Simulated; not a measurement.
# LuNb6H: from a guess to a relaxed structure, part 2 of 4

The task: take a trial cell of LuNb6H to zero force and stress.

DFT PBE, scalar-relativistic, plane waves, PAW. Earlier steps stand in the parts before.

## Step 3: Coarse relaxation

Contents of input.yaml:

```yaml
crystal:
  lattice:
    - [5.00137761, 0.0, 0.0]
    - [0.0, 5.00137761, 0.0]
    - [0.0, 0.0, 5.00137761]
  atoms:
    - { symbol: Lu, position: [0.5, 0.5, 0.5] }
    - { symbol: Nb, position: [0.0, 0.5, 0.5] }
    - { symbol: Nb, position: [0.5, 0.0, 0.5] }
    - { symbol: Nb, position: [0.5, 0.5, 0.0] }
    - { symbol: Nb, position: [0.5, 0.0, 0.0] }
    - { symbol: Nb, position: [0.0, 0.5, 0.0] }
    - { symbol: Nb, position: [0.0, 0.0, 0.5] }
    - { symbol: H, position: [0.0, 0.0, 0.0] }
basis:
  ecutwfc: 420
kpoints:
  mp_grid: { grid: [4, 4, 4] }
hamiltonian:
  xc: pbe
scf:
  occupations: { method: gaussian, width: 0.1 }
  lower_state_search: "off"
output:
  forces: true
  stress: true
  eigenvalues: true
relax:
  adjacent_minimum: "off"
  f_tol: 0.04
  max_steps: 70
  cell: { stress_tol: 0.4 }
```

Command:

```sh
> dft run input.yaml --threads 1 --pin off --max-ram 2560MiB --backend cpu --events-out ev --progress --plain --runs-dir out
```

Log:

```text
Warning: RAYON_NUM_THREADS=1 ignored (pool sized by the plan → 1); use --threads N
Engine: dft, x86_64-unknown-linux-gnu
Pseudopotentials: kind: paw
Pseudopotential: Lu, paw, valence charge 25, recommended cutoff 420 eV (normal), Lu.paw
Pseudopotential: Nb, paw, valence charge 13, recommended cutoff 420 eV (normal), Nb.paw
Pseudopotential: H, paw, valence charge 1, recommended cutoff 420 eV (normal), H.paw
Functional definition: PBE
  parameter kappa = 0.804
  parameter beta = 0.06672455060314922
  exchange = pbe_x(kappa = kappa, mu = beta*pi^2/3)
  correlation = pbe_c(beta = beta)
Crystal: 8 atoms, lattice volume = 125.103 Å³
Basis set: ecut = 420 eV, 2469 PW (Γ), exchange–correlation on 72×72×72 points (8 copies of the dense FFT grid, shifted against one another)
Bands: 63, of which v1, the nominal top of the filled ones, is band 52 counted from 1 (51 counted from 0)
Symmetry: 48 space group operations
Space group: Pm-3m (ITA 221), of the structure as read, at distance tolerance 5.0e-5 Å
k-points: 10 of 64
Non-local potential: Lu, projectors of the file, l = 0: 3, l = 1: 2, l = 2: 2, l = 3: 3
Non-local potential: Nb, projectors of the file, l = 0: 3, l = 1: 2, l = 2: 2, l = 3: 1
Non-local potential: H, projectors of the file, l = 0: 2, l = 1: 1
PAW form: soft (Blöchl's): semilocal exchange-correlation on the pseudo side does not see the compensation charge
PAW one-centre angular grid: Lu, 590 points (default); XC on 64 Gauss nodes
PAW one-centre angular grid: Nb, 590 points (default); XC on 64 Gauss nodes
PAW one-centre angular grid: H, 110 points (default); XC on 64 Gauss nodes
Initial density: superposition of atomic densities (neutral atoms: chi_scale 0, normalization atom), corrected by the library's trained network
Initial wavefunctions: pseudopotential atomic-orbital guess
Functional: x = pbe(κ = 0.804, μ = 0.2195149727645171), c = pbe(β = 0.06672455060314922)
SCF iter   1: F=—  HF=-42050.347143 eV  |F-HF|=—  |Δ(HF+E_count)|=         —  Δρ=1.83e-2  dr2=1.62e0  ethr=1.77e-3  ⟨swp⟩=6.5  Hψ=2651  notcnv=0
preconditioner: auto → Resta (q_TF=auto, 2.646 Å⁻¹)  ε∞=24.3  [insulator: Δε(μ)=0.111 eV  Ē_g=4.763 eV  σ=0.100 eV  W_gap=0.53  n_scr=32 (ndim 8)  ℏωp=23.0 eV  f_vac=0.000  D(μ)=4.21/eV (n_scr^D=26)  ε∞_Penn≈24.3]
SCF iter   2: F=—  HF=-42050.198653 eV  |F-HF|=—  |Δ(HF+E_count)|=   1.48e-1  Δρ=8.64e-3  dr2=3.58e-1  ethr=1.56e-3  ⟨swp⟩=2.8  Hψ=911  notcnv=0  defer=9
preconditioner: auto → Kerker (q_TF=auto, 2.646 Å⁻¹)  [metal: Δε(μ)=0.054 eV  Ē_g=4.623 eV  σ=0.100 eV  W_gap=0.28  n_scr=32 (ndim 8)  ℏωp=23.0 eV  f_vac=0.000  D(μ)=5.86/eV (n_scr^D=56)]
SCF iter   3: F=—  HF=-42050.179217 eV  |F-HF|=—  |Δ(HF+E_count)|=   1.94e-2  Δρ=4.71e-3  dr2=2.99e-2  ethr=3.44e-4  ⟨swp⟩=3.1  Hψ=1385  notcnv=0  defer=15
SCF iter   4: F=—  HF=-42050.139859 eV  |F-HF|=—  |Δ(HF+E_count)|=   3.94e-2  Δρ=2.20e-3  dr2=8.50e-3  ethr=2.87e-5  ⟨swp⟩=3.0  Hψ=1420  notcnv=0  defer=27
SCF iter   5: F=—  HF=-42050.143745 eV  |F-HF|=—  |Δ(HF+E_count)|=   3.89e-3  Δρ=3.05e-3  dr2=2.97e-2  ethr=8.18e-6  ⟨swp⟩=3.0  Hψ=1663  notcnv=0  defer=27  recentre
SCF iter   6: F=—  HF=-42050.138146 eV  |F-HF|=—  |Δ(HF+E_count)|=   5.60e-3  Δρ=1.09e-3  dr2=2.20e-3  ethr=8.18e-6  ⟨swp⟩=3.0  Hψ=1404  notcnv=0  defer=28
SCF iter   7: F=—  HF=-42050.137719 eV  |F-HF|=—  |Δ(HF+E_count)|=   4.27e-4  Δρ=2.07e-4  dr2=9.72e-5  ethr=2.12e-6  ⟨swp⟩=2.0  Hψ=1092  notcnv=0  defer=28
SCF iter   8: F=—  HF=-42050.137653 eV  |F-HF|=—  |Δ(HF+E_count)|=   6.56e-5  Δρ=5.24e-5  dr2=8.22e-6  ethr=9.35e-8  ⟨swp⟩=2.0  Hψ=1120  notcnv=0  defer=28
SCF iter   9: F=—  HF=-42050.137651 eV  |F-HF|=—  |Δ(HF+E_count)|=   2.24e-6  Δρ=1.15e-5  dr2=3.42e-7  ethr=7.90e-9  ⟨swp⟩=2.0  Hψ=980  notcnv=0  defer=28
SCF iter  10: F=-42050.137651 eV  HF=-42050.137651 eV  |F-HF|=2.92e-9  |Δ(HF+E_count)|=   3.39e-8  Δρ=2.52e-6  dr2=7.35e-9  ethr=9.62e-11  ⟨swp⟩=14.0  Hψ=3989  notcnv=0
SCF 1 converged in 10 iterations: F = -42050.137651 eV  dr2 = 7.35e-9
relax step   1: F+E_penalty+E_count = -42050.13765072 eV  Δ(F+E_penalty+E_count) = +0.000e0 eV  max|allowed force component| = 2.974e-29 eV/Å  Δτ_max = 0.0000 Å  P = +33.203 GPa  Ω = 125.103 Å³  (10 SCF iters, dr2 threshold 1.00e-7 eV, accepted)
Crystal: 8 atoms, lattice volume = 144.306 Å³
Basis set: ecut = 420 eV, 2801 PW (Γ), exchange–correlation on 72×72×72 points (8 copies of the dense FFT grid, shifted against one another)
Initial density: handed on by an earlier stage of this run
Initial wavefunctions: those handed on with the density
SCF iter   1: F=—  HF=-42052.740269 eV  |F-HF|=—  |Δ(HF+E_count)|=         —  Δρ=2.60e-2  dr2=3.86e0  ethr=3.10e-3  ⟨swp⟩=15.1  Hψ=3535  notcnv=0
preconditioner: auto → Kerker (q_TF=auto, 2.583 Å⁻¹)  [metal: Δε(μ)=0.094 eV  Ē_g=4.024 eV  σ=0.100 eV  W_gap=0.46  n_scr=32 (ndim 8)  ℏωp=21.4 eV  f_vac=0.000  D(μ)=6.72/eV (n_scr^D=56)]
SCF iter   2: F=—  HF=-42052.459605 eV  |F-HF|=—  |Δ(HF+E_count)|=   2.81e-1  Δρ=1.08e-2  dr2=7.42e-1  ethr=3.10e-3  ⟨swp⟩=1.9  Hψ=974  notcnv=0  defer=4
SCF iter   3: F=—  HF=-42052.393133 eV  |F-HF|=—  |Δ(HF+E_count)|=   6.65e-2  Δρ=2.41e-3  dr2=1.72e-2  ethr=7.13e-4  ⟨swp⟩=3.0  Hψ=1048  notcnv=0  defer=12
SCF iter   4: F=—  HF=-42052.396447 eV  |F-HF|=—  |Δ(HF+E_count)|=   3.31e-3  Δρ=1.91e-3  dr2=5.38e-3  ethr=1.65e-5  ⟨swp⟩=3.1  Hψ=1520  notcnv=0  defer=20
SCF iter   5: F=—  HF=-42052.390788 eV  |F-HF|=—  |Δ(HF+E_count)|=   5.66e-3  Δρ=8.19e-4  dr2=6.99e-4  ethr=5.18e-6  ⟨swp⟩=3.1  Hψ=1626  notcnv=0  defer=24
SCF iter   6: F=—  HF=-42052.390912 eV  |F-HF|=—  |Δ(HF+E_count)|=   1.24e-4  Δρ=2.45e-4  dr2=1.03e-4  ethr=6.72e-7  ⟨swp⟩=3.0  Hψ=1165  notcnv=0  defer=24
SCF iter   7: F=—  HF=-42052.390860 eV  |F-HF|=—  |Δ(HF+E_count)|=   5.19e-5  Δρ=1.13e-4  dr2=2.03e-5  ethr=9.90e-8  ⟨swp⟩=3.1  Hψ=1188  notcnv=0  defer=24
SCF iter   8: F=—  HF=-42052.390859 eV  |F-HF|=—  |Δ(HF+E_count)|=   1.25e-6  Δρ=3.14e-5  dr2=1.89e-6  ethr=1.95e-8  ⟨swp⟩=3.0  Hψ=1301  notcnv=0  defer=24
SCF iter   9: F=-42052.390859 eV  HF=-42052.390859 eV  |F-HF|=8.53e-8  |Δ(HF+E_count)|=   8.84e-8  Δρ=7.30e-6  dr2=1.01e-7  ethr=7.69e-10  ⟨swp⟩=14.1  Hψ=3922  notcnv=0
SCF 2 converged in 9 iterations: F = -42052.390859 eV  dr2 = 1.01e-7
relax step   2: F+E_penalty+E_count = -42052.39085901 eV  Δ(F+E_penalty+E_count) = -2.253e0 eV  max|allowed force component| = 9.115e-29 eV/Å  Δτ_max = 0.0000 Å  P = +7.449 GPa  Ω = 144.306 Å³  energy of the carried Pulay correction = -6.600e-3 eV  (9 SCF iters, dr2 threshold 8.00e-7 eV, accepted)
Crystal: 8 atoms, lattice volume = 150.999 Å³
Basis set: ecut = 420 eV, 2945 PW (Γ), exchange–correlation on 72×72×72 points (8 copies of the dense FFT grid, shifted against one another)
iter 1 solved again at ethr=3.38e-4 eV; its pass at ethr=3.10e-3 eV (dr2=3.52e-1 eV) is discarded
SCF iter   1: F=—  HF=-42052.609861 eV  |F-HF|=—  |Δ(HF+E_count)|=         —  Δρ=7.56e-3  dr2=3.51e-1  ethr=3.38e-4  ⟨swp⟩=1.9  Hψ=4101  notcnv=0
preconditioner: auto → Kerker (q_TF=auto, 2.564 Å⁻¹)  [metal: Δε(μ)=0.050 eV  Ē_g=3.916 eV  σ=0.100 eV  W_gap=0.27  n_scr=32 (ndim 8)  ℏωp=20.9 eV  f_vac=0.000  D(μ)=10.10/eV (n_scr^D=92)]
SCF iter   2: F=—  HF=-42052.582551 eV  |F-HF|=—  |Δ(HF+E_count)|=   2.73e-2  Δρ=4.00e-3  dr2=1.04e-1  ethr=3.37e-4  ⟨swp⟩=1.1  Hψ=631  notcnv=0
SCF iter   3: F=—  HF=-42052.579266 eV  |F-HF|=—  |Δ(HF+E_count)|=   3.29e-3  Δρ=1.85e-3  dr2=1.35e-2  ethr=1.00e-4  ⟨swp⟩=2.1  Hψ=898  notcnv=0
SCF iter   4: F=—  HF=-42052.578719 eV  |F-HF|=—  |Δ(HF+E_count)|=   5.46e-4  Δρ=6.81e-4  dr2=6.38e-4  ethr=1.30e-5  ⟨swp⟩=2.8  Hψ=1088  notcnv=0
SCF iter   5: F=—  HF=-42052.578931 eV  |F-HF|=—  |Δ(HF+E_count)|=   2.12e-4  Δρ=4.60e-4  dr2=8.68e-4  ethr=6.13e-7  ⟨swp⟩=3.0  Hψ=1455  notcnv=0
SCF iter   6: F=—  HF=-42052.578651 eV  |F-HF|=—  |Δ(HF+E_count)|=   2.81e-4  Δρ=1.84e-4  dr2=2.02e-4  ethr=6.13e-7  ⟨swp⟩=3.0  Hψ=1399  notcnv=0
SCF iter   7: F=—  HF=-42052.578622 eV  |F-HF|=—  |Δ(HF+E_count)|=   2.94e-5  Δρ=3.49e-5  dr2=4.44e-6  ethr=1.94e-7  ⟨swp⟩=2.3  Hψ=1030  notcnv=0
SCF iter   8: F=—  HF=-42052.578622 eV  |F-HF|=—  |Δ(HF+E_count)|=   5.79e-7  Δρ=2.33e-5  dr2=2.14e-6  ethr=7.69e-10  ⟨swp⟩=12.0  Hψ=3858  notcnv=0
SCF iter   9: F=-42052.578622 eV  HF=-42052.578622 eV  |F-HF|=1.89e-8  |Δ(HF+E_count)|=   1.85e-7  Δρ=4.66e-6  dr2=3.33e-8  ethr=7.69e-10  ⟨swp⟩=4.8  Hψ=2965  notcnv=0
SCF 3 converged in 9 iterations: F = -42052.578622 eV  dr2 = 3.33e-8
relax step   3: F+E_penalty+E_count = -42052.57862195 eV  Δ(F+E_penalty+E_count) = -1.878e-1 eV  max|allowed force component| = 2.224e-29 eV/Å  Δτ_max = 0.0000 Å  P = +1.847 GPa  Ω = 150.999 Å³  energy of the carried Pulay correction = -8.686e-3 eV  (9 SCF iters, dr2 threshold 8.00e-7 eV, accepted)
Crystal: 8 atoms, lattice volume = 153.961 Å³
Basis set: ecut = 420 eV, 2969 PW (Γ), exchange–correlation on 72×72×72 points (8 copies of the dense FFT grid, shifted against one another)
iter 1 solved again at ethr=6.14e-5 eV; its pass at ethr=3.10e-3 eV (dr2=6.38e-2 eV) is discarded
SCF iter   1: F=—  HF=-42052.597195 eV  |F-HF|=—  |Δ(HF+E_count)|=         —  Δρ=3.12e-3  dr2=6.21e-2  ethr=6.14e-5  ⟨swp⟩=2.6  Hψ=3970  notcnv=0
preconditioner: auto → Kerker (q_TF=auto, 2.556 Å⁻¹)  [metal: Δε(μ)=0.022 eV  Ē_g=3.876 eV  σ=0.100 eV  W_gap=0.12  n_scr=32 (ndim 8)  ℏωp=20.7 eV  f_vac=0.000  D(μ)=11.11/eV (n_scr^D=122)]
SCF iter   2: F=—  HF=-42052.592375 eV  |F-HF|=—  |Δ(HF+E_count)|=   4.82e-3  Δρ=1.64e-3  dr2=1.85e-2  ethr=5.97e-5  ⟨swp⟩=1.2  Hψ=654  notcnv=0
SCF iter   3: F=—  HF=-42052.592267 eV  |F-HF|=—  |Δ(HF+E_count)|=   1.08e-4  Δρ=8.86e-4  dr2=3.11e-3  ethr=1.78e-5  ⟨swp⟩=2.1  Hψ=862  notcnv=0
SCF iter   4: F=—  HF=-42052.591876 eV  |F-HF|=—  |Δ(HF+E_count)|=   3.90e-4  Δρ=4.47e-4  dr2=6.05e-4  ethr=2.99e-6  ⟨swp⟩=2.9  Hψ=1199  notcnv=0
SCF iter   5: F=—  HF=-42052.592061 eV  |F-HF|=—  |Δ(HF+E_count)|=   1.85e-4  Δρ=2.12e-4  dr2=2.97e-4  ethr=5.82e-7  ⟨swp⟩=3.1  Hψ=1258  notcnv=0
SCF iter   6: F=—  HF=-42052.592037 eV  |F-HF|=—  |Δ(HF+E_count)|=   2.42e-5  Δρ=1.28e-4  dr2=9.81e-5  ethr=2.85e-7  ⟨swp⟩=1.8  Hψ=828  notcnv=0
SCF iter   7: F=—  HF=-42052.592028 eV  |F-HF|=—  |Δ(HF+E_count)|=   9.63e-6  Δρ=2.63e-5  dr2=3.34e-6  ethr=9.43e-8  ⟨swp⟩=2.0  Hψ=954  notcnv=0
SCF iter   8: F=-42052.592028 eV  HF=-42052.592028 eV  |F-HF|=9.85e-8  |Δ(HF+E_count)|=   2.17e-7  Δρ=1.14e-5  dr2=1.63e-7  ethr=7.69e-10  ⟨swp⟩=10.8  Hψ=3936  notcnv=0
SCF 4 converged in 8 iterations: F = -42052.592028 eV  dr2 = 1.63e-7
relax step   4: F+E_penalty+E_count = -42052.59202764 eV  Δ(F+E_penalty+E_count) = -1.341e-2 eV  max|allowed force component| = 1.296e-28 eV/Å  Δτ_max = 0.0000 Å  P = -0.268 GPa  Ω = 153.961 Å³  energy of the carried Pulay correction = -9.578e-3 eV  (8 SCF iters, dr2 threshold 8.00e-7 eV, accepted)
Initial wavefunctions: pseudopotential atomic-orbital guess (no wavefunctions were taken with the density)
iter 1 solved again at ethr=7.15e-8 eV; its pass at ethr=3.10e-3 eV (dr2=7.44e-5 eV) is discarded
SCF iter   1: F=—  HF=-42052.603461 eV  |F-HF|=—  |Δ(HF+E_count)|=         —  Δρ=3.66e-4  dr2=2.30e-5  ethr=7.15e-8  ⟨swp⟩=4.5  Hψ=5178  notcnv=0
preconditioner: auto → Kerker (q_TF=auto, 2.556 Å⁻¹)  [metal: Δε(μ)=0.022 eV  Ē_g=3.890 eV  σ=0.100 eV  W_gap=0.12  n_scr=32 (ndim 8)  ℏωp=20.7 eV  f_vac=0.000  D(μ)=11.48/eV (n_scr^D=122)]
SCF iter   2: F=—  HF=-42052.603921 eV  |F-HF|=—  |Δ(HF+E_count)|=   4.60e-4  Δρ=2.12e-4  dr2=1.97e-5  ethr=2.22e-8  ⟨swp⟩=3.0  Hψ=1180  notcnv=0
SCF iter   3: F=—  HF=-42052.603946 eV  |F-HF|=—  |Δ(HF+E_count)|=   2.50e-5  Δρ=1.48e-4  dr2=4.05e-6  ethr=1.90e-8  ⟨swp⟩=2.8  Hψ=1124  notcnv=0
SCF iter   4: F=—  HF=-42052.603987 eV  |F-HF|=—  |Δ(HF+E_count)|=   4.10e-5  Δρ=2.68e-5  dr2=1.79e-7  ethr=3.89e-9  ⟨swp⟩=2.2  Hψ=1037  notcnv=0
SCF iter   5: F=—  HF=-42052.603988 eV  |F-HF|=—  |Δ(HF+E_count)|=   1.03e-6  Δρ=4.61e-6  dr2=8.94e-9  ethr=1.72e-10  ⟨swp⟩=2.8  Hψ=1281  notcnv=0
SCF iter   6: F=-42052.603988 eV  HF=-42052.603988 eV  |F-HF|=7.28e-11  |Δ(HF+E_count)|=   3.03e-8  Δρ=5.38e-7  dr2=4.33e-10  ethr=4.92e-12  ⟨swp⟩=8.5  Hψ=3553  notcnv=0
SCF 5 converged in 6 iterations: F = -42052.603988 eV  dr2 = 4.33e-10
relax step   5: F+E_penalty+E_count = -42052.60398778 eV  Δ(F+E_penalty+E_count) = -1.196e-2 eV  max|allowed force component| = 9.074e-29 eV/Å  Δτ_max = 0.0000 Å  P = -0.217 GPa  Ω = 153.961 Å³  stress off target by 2.17e-1 GPa  SCF on the basis re-selected at this cell (its energy is not comparable with the rows above)  (6 SCF iters)
basis re-selected at this cell: Δ(F+E_penalty+E_count) = -1.196e-2 eV, ΔP = +0.050 GPa vs the last step (what re-selecting the basis moved, of the pressure what is left beyond the Pulay correction that the steps carried, after the strain that the cell walked since its last selection, with what the two solves' SCF thresholds leave and, on support functions, any second-order correction that the steps lacked; it is no measure of the basis error at this ecutwfc). This SCF's stress stands 2.17e-1 GPa from its target on what of the cell is left free (relax.cell.stress_tol is 4.00e-1 GPa) and its largest allowed force component is 9.07e-29 eV/Å (relax.f_tol is 4.00e-2 eV/Å): within both
SCF converged after 6 iterations
Free energy (F): -42052.603988 eV
Harris-Foulkes:  -42052.603988 eV  (|F-HF|=7.28e-11)
Internal energy: -42052.546596 eV  (E = F + TS)
E sigma→0 (E₀):  -42052.575292 eV
Entropy (-TS):   -0.057392 eV (-7.174 meV/atom)
Fermi energy:    14.973697 eV
--- Per-component energies (eV) ---
  E_band       = -598.352287
  E_kinetic    = 2807.365155
  E_local      = -13087.112272  (includes V_loc(G=0)·N_el)
  E_nonlocal   = 1308.438292
  E_hartree    = 5109.482263
  E_xc         = -1277.325505
  E_vxc        = -1543.810743  (∫ρ·V_xc dr)
  E_paw        = -25819.799892  (= ΣΔE_a)
  E_vpaw       = -302.196110  (= ΣTr[D̂ρ^β])
  E_aug_tail   = -0.000874  (compensation charges beyond the density's cutoff)
  E_ewald      = -11093.593763
  E_smearing   = -0.057392  (= −TS)
  E_closure    = 0.000000  (closes the sum)
  Σ components = -42052.603988   (vs F -42052.603988, Δ=0.00e0)
--- Forces (eV/Å), atoms counted from 1 ---
  atom   1  Lu     0.00000000     0.00000000     0.00000000
  atom   2  Nb     0.00000000    -0.00000000    -0.00000000
  atom   3  Nb     0.00000000     0.00000000     0.00000000
  atom   4  Nb    -0.00000000     0.00000000    -0.00000000
  atom   5  Nb     0.00000000     0.00000000     0.00000000
  atom   6  Nb     0.00000000     0.00000000    -0.00000000
  atom   7  Nb    -0.00000000     0.00000000     0.00000000
  atom   8  H     -0.00000000    -0.00000000     0.00000000
  max |Σ_I F_I| component: 2.84e-28 eV/Å
--- Stress (GPa, compression-positive) ---
       -0.217450       0.000000       0.000000
       -0.000000      -0.217450      -0.000000
        0.000000       0.000000      -0.217450
  P = ⅓ Tr σ = -0.2175 GPa (-2.175 kbar)
--- Band table (eV; the first three rows and the last of 10) ---
  k-point 0: bands = ["-40.1433", "-40.0685", "-40.0685", "-39.9914", "-39.3872", "-39.3872", "-39.3001", "-16.6933", "-16.6933", "-16.6933", "-16.6341", "-16.6341", "-16.6341", "-16.2010", "-16.2010", "-16.2010", "-15.7506", "-15.7506", "-15.7506", "-15.0136", "-15.0136", "-15.0136", "-15.0136", "-15.0136", "-15.0136", "-10.6210", "-10.6210", "-10.6210", "8.8323", "10.9591", "11.0434", "11.0434", "11.0434", "11.0511", "11.0511", "11.0511", "11.0718", "11.0741", "11.0741", "11.0741", "12.2327", "12.2327", "12.3498", "12.3498", "12.6747", "12.8744", "12.8744", "12.8744", "13.4179", "14.2896", "14.2896", "15.6405", "15.6405", "15.6405", "16.6137", "16.6137", "16.6137", "17.3495", "17.3495", "17.3495", "17.5932", "17.5932", "18.0808"]
  k-point 1: bands = ["-40.1268", "-40.0735", "-40.0609", "-39.9909", "-39.3961", "-39.3843", "-39.3174", "-16.6800", "-16.6800", "-16.6375", "-16.6375", "-16.5071", "-16.4423", "-16.2043", "-16.2043", "-16.1998", "-15.7571", "-15.7571", "-15.6850", "-15.2373", "-15.2343", "-15.0155", "-15.0155", "-15.0134", "-15.0134", "-10.7399", "-10.6234", "-10.6234", "9.2091", "10.9651", "11.0010", "11.0010", "11.0438", "11.0468", "11.0468", "11.0581", "11.0641", "11.2381", "11.5218", "11.5218", "12.1477", "12.3388", "12.5410", "12.6252", "12.7840", "13.1506", "13.1506", "13.3132", "13.4501", "14.1920", "14.5871", "14.5871", "14.7659", "15.3825", "16.3895", "16.3895", "16.7036", "17.2224", "17.2426", "17.4800", "17.5668", "17.5668", "18.0724"]
  k-point 2: bands = ["-40.0984", "-40.0899", "-40.0531", "-39.9911", "-39.4051", "-39.3747", "-39.3415", "-16.6538", "-16.6538", "-16.6536", "-16.6536", "-16.2441", "-16.2075", "-16.2075", "-16.1677", "-16.1232", "-15.7636", "-15.7636", "-15.6039", "-15.5881", "-15.5751", "-15.0175", "-15.0175", "-15.0132", "-15.0132", "-10.8607", "-10.6258", "-10.6258", "9.8128", "10.6567", "10.9924", "10.9924", "10.9932", "11.0376", "11.0465", "11.0465", "11.0571", "11.4620", "12.1631", "12.3080", "12.4422", "12.4422", "12.4462", "12.5385", "12.7844", "12.7844", "13.1749", "14.0864", "14.1045", "14.3449", "14.4076", "14.4076", "15.1386", "15.1386", "15.4739", "15.7344", "16.2417", "16.8081", "16.8626", "17.0667", "17.6250", "18.0680", "18.3332"]
  k-point 9: bands = ["-40.0566", "-40.0566", "-40.0566", "-39.9705", "-39.4097", "-39.4097", "-39.4097", "-16.2783", "-16.1874", "-16.1874", "-16.1471", "-16.1471", "-16.1471", "-16.1104", "-16.1104", "-16.1104", "-15.6852", "-15.6193", "-15.6193", "-15.6167", "-15.6167", "-15.6167", "-15.5726", "-15.5726", "-15.5726", "-10.8712", "-10.8712", "-10.8712", "10.7705", "10.9697", "10.9697", "10.9697", "11.0096", "11.0096", "11.0096", "11.1123", "12.3859", "12.5757", "12.5757", "12.5757", "13.0723", "13.0723", "13.0723", "14.7544", "14.8607", "14.8607", "14.8607", "14.9541", "14.9541", "14.9541", "15.0388", "15.0388", "15.0388", "15.2257", "15.2257", "15.7403", "15.7403", "15.7818", "15.7818", "15.7818", "16.3935", "16.3935", "16.3935"]
--- Relaxed structure (4 steps of the walk, 4 accepted, 1 SCFs on fresh bases) ---
  F+E_penalty+E_count = -42052.60398778 eV   max|allowed force component| = 9.074e-29 eV/Å   (the final SCF, on the basis selected at the relaxed cell)
  cell:  # Å, volume = 153.9610 Å³
    - [5.3596553293667935, 1.283953296258157e-34, 3.851859888774472e-34]
    - [1.283953296258157e-34, 5.3596553293667935, -1.283953296258157e-34]
    - [-1.283953296258157e-34, -1.283953296258157e-34, 5.3596553293667935]
  atoms:
    - { symbol: Lu, position: [0.49999999999999994, 0.49999999999999994, 0.49999999999999994] }
    - { symbol: Nb, position: [-1.2151858392669672e-46, 0.49999999999999994, 0.49999999999999994] }
    - { symbol: Nb, position: [0.49999999999999994, -2.3448832992816355e-46, 0.49999999999999994] }
    - { symbol: Nb, position: [0.49999999999999994, 0.49999999999999994, 5.650224597134902e-48] }
    - { symbol: Nb, position: [0.49999999999999994, -8.345574169027376e-47, 5.650224597134902e-48] }
    - { symbol: Nb, position: [-1.2986963726337979e-47, 0.49999999999999994, 4.196240594844747e-48] }
    - { symbol: Nb, position: [-1.5389511924239853e-46, -2.104080562725879e-46, 0.49999999999999994] }
    - { symbol: H, position: [-1.7910428950228757e-47, -2.654072475883675e-47, 1.4410427875931985e-47] }
```

It took 94 s on 1 thread of Intel Xeon at 2.50GHz (Skylake/Cascade Lake), shared host; peak memory 0.47 GiB.

The steps of the relaxation:

```
step  energy from step 1 (eV/cell)  largest force component (eV/Å)  pressure (GPa)  volume (Å³)
   1                        0.0000                          0.0000           33.20       125.10
   2                       -2.2532                          0.0000            7.45       144.31
   3                       -2.4410                          0.0000            1.85       151.00
   4                       -2.4544                          0.0000           -0.27       153.96
   5                       -2.4663                          0.0000           -0.22       153.96
```

Step 1 is the start. Step 5 repeats the geometry before it on a plane-wave basis chosen anew for that cell, so its energy need not be comparable with the rows above.

|  | before | after | change |
| --- | --- | --- | --- |
| a (Å) | 5.001 | 5.360 | +7.2 % |
| b (Å) | 5.001 | 5.360 | +7.2 % |
| c (Å) | 5.001 | 5.360 | +7.2 % |
| volume (Å³/atom) | 15.64 | 19.25 | +23.1 % |
| shortest distance (Å) | 2.501 | 2.680 | +7.2 % |
| space group (0.01 Å) | Pm-3m | Pm-3m | same |

Forces and stress were held to the start's 48 operations: a distortion of lower symmetry was not tested.

[end of part 2 of 4]
